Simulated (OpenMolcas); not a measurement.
# Pt³⁺ among point charges: CASSCF and CASPT2 levels and susceptibility, part 2 of 2

Aim: the splitting of the states of Pt³⁺ in the field of 6 point charges, its lowest levels with spin-orbit coupling and its magnetic susceptibility.

OpenMolcas 26.06; ANO-RCC-VTZP, DKH2, active space 7 electrons in 5 orbitals (5d), orbitals: per spin and parity. Surroundings: 6 point charges of -1.36 e arranged as an octahedron (Oh), 2.01 Å from the ion. The steps go on from the part before.

## 6. CASPT2: IPEA 0.25, imaginary shift 0.1 (closed shells correlated: 5s 5p)

Input file a.inp:

```
>>> COPY JOB001 $Project.JobIph
&CASPT2
Multistate=10 1 2 3 4 5 6 7 8 9 10
NoMult
Frozen=14 16
IPEA=0.25
Imaginary=0.1
MaxIter=60
WThr=0.0 0.3 0.05
PrWF=0.5
NoMix
>>> COPY JOB002 $Project.JobIph
&CASPT2
Multistate=40 1 2 3 4 5 6 7 8 9 10 11 12 13 14 15 16 17 18 19 20 21 22
23 24 25 26 27 28 29 30 31 32 33 34 35 36 37 38 39 40
NoMult
Frozen=14 16
IPEA=0.25
Imaginary=0.1
MaxIter=60
WThr=0.0 0.3 0.05
PrWF=0.5
NoMix
```

Run with:

```
$ OMP_NUM_THREADS=1 MOLCAS_MEM=1689 MOLCAS_PROJECT=a pymolcas a.inp > a.log
```

Output (excerpt; [...] marks lines left out):

```text
[...]
      Active orbitals                            5   0
[...]
      E2 (Variational):          -0.3819961452
      Total energy:          -18400.8147203081
[...]
::    CASPT2 Root  1     Total energy: -18400.81472031
::    CASPT2 Root  2     Total energy: -18400.81517765
[...]
::    CASPT2 Root 27     Total energy: -18400.68910745
::    CASPT2 Root 28     Total energy: -18400.68918931
::    CASPT2 Root 29     Total energy: -18400.67602044
::    CASPT2 Root 30     Total energy: -18400.67595514
```

This run: 12 s of run time, 1 thread of Intel Xeon Platinum 8488C (Sapphire Rapids), shared host.

SS-CASPT2: lowest energy less the reference's lowest, -0.3822 hartree; reference weights 0.930 to 0.942.

States without spin-orbit coupling:

```csv
state,degeneracy,E (cm-1),free-ion L (%)
4T1,3,0,F (98)
4T2,3,5960,F (100)
2E,2,9765,G (54)
4A2,1,13693,F (100)
2T1,3,14142,G (64)
2T2,3,14555,G (79)
4T1,3,15128,P (98)
2T1,3,17394,P (67)
2A1,1,18566,G (100)
2T2,3,21313,H (69)
2T1,3,22026,H (74)
2E,2,23214,H (61)
2T2,3,25246,D (73)
2T1,3,27026,H (61)
2E,2,27601,D (45)
2T2,3,30465,F (95)
2A2,1,32145,F (100)
2T1,3,32619,F (88)
2E,2,48795,D (99)
2T2,3,49803,D (94)
```

With spin-orbit coupling:

```json
{"E (cm-1)": "0", "Degeneracy": "2", "Label": "Γ6", "2S+1": "4", "g": "4.89 4.89 4.89"}
{"E (cm-1)": "910", "Degeneracy": "4", "Label": "Γ8", "2S+1": "4", "g": ""}
{"E (cm-1)": "3160", "Degeneracy": "4", "Label": "Γ8", "2S+1": "4", "g": ""}
{"E (cm-1)": "10290", "Degeneracy": "2", "Label": "Γ7", "2S+1": "4", "g": "0.80 0.80 0.80"}
{"E (cm-1)": "10850", "Degeneracy": "4", "Label": "Γ8", "2S+1": "4", "g": ""}
{"E (cm-1)": "13050", "Degeneracy": "4", "Label": "Γ8", "2S+1": "4", "g": ""}
{"E (cm-1)": "13450", "Degeneracy": "2", "Label": "Γ6", "2S+1": "4", "g": "2.91 2.91 2.91"}
{"E (cm-1)": "14330", "Degeneracy": "2", "Label": "Γ7", "2S+1": "4", "g": "0.26 0.26 0.26"}
{"E (cm-1)": "15590", "Degeneracy": "4", "Label": "Γ8", "2S+1": "4", "g": ""}
{"E (cm-1)": "18450", "Degeneracy": "4", "Label": "Γ8", "2S+1": "2", "g": ""}
{"E (cm-1)": "19430", "Degeneracy": "2", "Label": "Γ7", "2S+1": "4", "g": "1.82 1.82 1.82"}
{"E (cm-1)": "19770", "Degeneracy": "4", "Label": "Γ8", "2S+1": "2", "g": ""}
{"E (cm-1)": "21140", "Degeneracy": "4", "Label": "Γ8", "2S+1": "4", "g": ""}
{"E (cm-1)": "22350", "Degeneracy": "2", "Label": "Γ6", "2S+1": "2", "g": "2.17 2.17 2.17"}
{"E (cm-1)": "22830", "Degeneracy": "4", "Label": "Γ8", "2S+1": "4", "g": ""}
{"E (cm-1)": "24150", "Degeneracy": "2", "Label": "Γ6", "2S+1": "2", "g": "0.64 0.64 0.64"}
{"E (cm-1)": "25730", "Degeneracy": "2", "Label": "Γ6", "2S+1": "2", "g": "0.42 0.42 0.42"}
{"E (cm-1)": "26520", "Degeneracy": "4", "Label": "Γ8", "2S+1": "2", "g": ""}
{"E (cm-1)": "26760", "Degeneracy": "2", "Label": "Γ7", "2S+1": "2", "g": "0.37 0.37 0.37"}
{"E (cm-1)": "28590", "Degeneracy": "4", "Label": "Γ8", "2S+1": "2", "g": ""}
{"E (cm-1)": "29580", "Degeneracy": "2", "Label": "Γ7", "2S+1": "2", "g": "0.96 0.96 0.96"}
{"E (cm-1)": "29590", "Degeneracy": "4", "Label": "Γ8", "2S+1": "2", "g": ""}
{"E (cm-1)": "30590", "Degeneracy": "2", "Label": "Γ6", "2S+1": "2", "g": "2.44 2.44 2.44"}
{"E (cm-1)": "33620", "Degeneracy": "4", "Label": "Γ8", "2S+1": "2", "g": ""}
```

Powder χT (cm³ K/mol): 2.25 at 2 K, 2.26 at 5 K, 2.28 at 10 K, 2.33 at 20 K, 2.45 at 50 K, 2.66 at 100 K, 2.86 at 150 K, 3.07 at 200 K, 3.26 at 250 K, 3.45 at 300 K.

A ligand-field fit to the states below 45000 cm-1 gives 10Dq = 6774 cm-1, B = 654 cm-1 and C = 3542 cm-1 (C/B = 5.42), with a deviation of 327 cm-1.

## 7. The methods side by side

A. CASSCF
B. SS-CASPT2, IPEA 0.25, imaginary shift 0.1 (closed shells correlated: 5s 5p)

```csv
method,ground state,first state of that spin (cm-1),first gap with spin-orbit (cm-1),χT at 300 K
A,4T1,4T2 5989,970.6,3.41
B,4T1,4T2 5960,911.9,3.45
```

## 8. Results

The summary covers parts 1 to 2.

| quantity | value |
| --- | --- |
| method | SS-CASPT2, IPEA 0.25, imaginary shift 0.1 (closed shells correlated: 5s 5p) |
| spin-free ground state | 4T1, 3-fold in its orbital part |
| first state of the same spin within the active space | 4T2 at 5960 cm⁻¹ |
| lowest level | 2-fold Γ6, g = 4.89, 4.89, 4.89 |
| next level | 911.9 cm⁻¹ |
| χT at 300 K | 3.45 cm³ K/mol |
| effective moment at 300 K | 5.25 μB |

Cost by method:

```csv
method,time of its own steps,time with the reference
A. CASSCF,13 s,13 s
"B. SS-CASPT2, IPEA 0.25, imaginary shift 0.1, +5s 5p",12 s,25 s
```

Times are of one thread on a shared host.

What this shows: The spin-free ground state (4T1) comes to 98 % from free-ion F terms and keeps the highest spin of the shell. χT at 300 K is 3.45, against 1.88 cm³ K/mol for the spin alone, so orbital moment adds to it. An active space of the d shell alone favours high spin; real ions in strong fields can be low spin. A ligand-field fit to the states below 45000 cm-1 gives 10Dq = 6774 cm-1, B = 654 cm-1 and C = 3542 cm-1 (C/B = 5.42), with a deviation of 327 cm-1. CASPT2 does not keep the components of a term degenerate, and the means are used. The field of point charges can differ much from that of real complexes. With metal d orbitals alone active, the gaps between spin states are rough; where two lie within a few thousand cm-1, their order is open. This is an electrostatic model: the charges have no orbitals.
